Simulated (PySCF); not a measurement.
# CfH₂: quintet, from a linear start, part 2 of 2

PySCF 2.14.0; PBE0, basis Cf Stuttgart RSC 1997 with ECP60, H def2-TZVP, scalar-relativistic core potentials, no spin–orbit coupling, density fitting. Earlier steps stand in the parts before.

## 7. What came out

This closing draws on all 2 parts.

| quantity | value |
| --- | --- |
| minimum | quintet, C2v |
| geometry | Cf–H 2.021 Å (×2); H–Cf–H 106.8° |
| wavenumbers (cm⁻¹) | 559 (a1), 1314 (a1), 1336 (b2) |
| dipole moment | 5.38 D |
| highest occupied, lowest empty level (either spin) | -4.21, -1.52 eV |
| polar-tensor charge of Cf1 | +1.04 e |
| zero-point energy | 19.2 kJ/mol |
| entropy at 298.15 K | 256.5 J/(mol K) |
| ⟨S²⟩ | 6.080 |

From D∞h at the start the molecule goes to a C2v minimum, after a stop at a second-order saddle point 69.1 kJ/mol higher, from which it was pushed off along an imaginary mode. The strongest infrared band lies at 1336 cm⁻¹ (b2, stretch). With 5.4 D the molecule is strongly polar. Most of the spin sits on Cf1 (Mulliken spin 4.03, against 4 for the whole molecule). Other starts or spin states, not run here, may lie lower. Open d and f shells are described by one determinant, and the ground state may have another occupation or spin. With an element this heavy the missing spin–orbit coupling can shift these numbers.

The search up to here ran for 2 min (4 threads, shared host).

Run times: 4 of the runs behind this (PySCF; inputs of 3 atoms) took 10 to 40 s of wall time each, on 4 threads (processor not recorded).
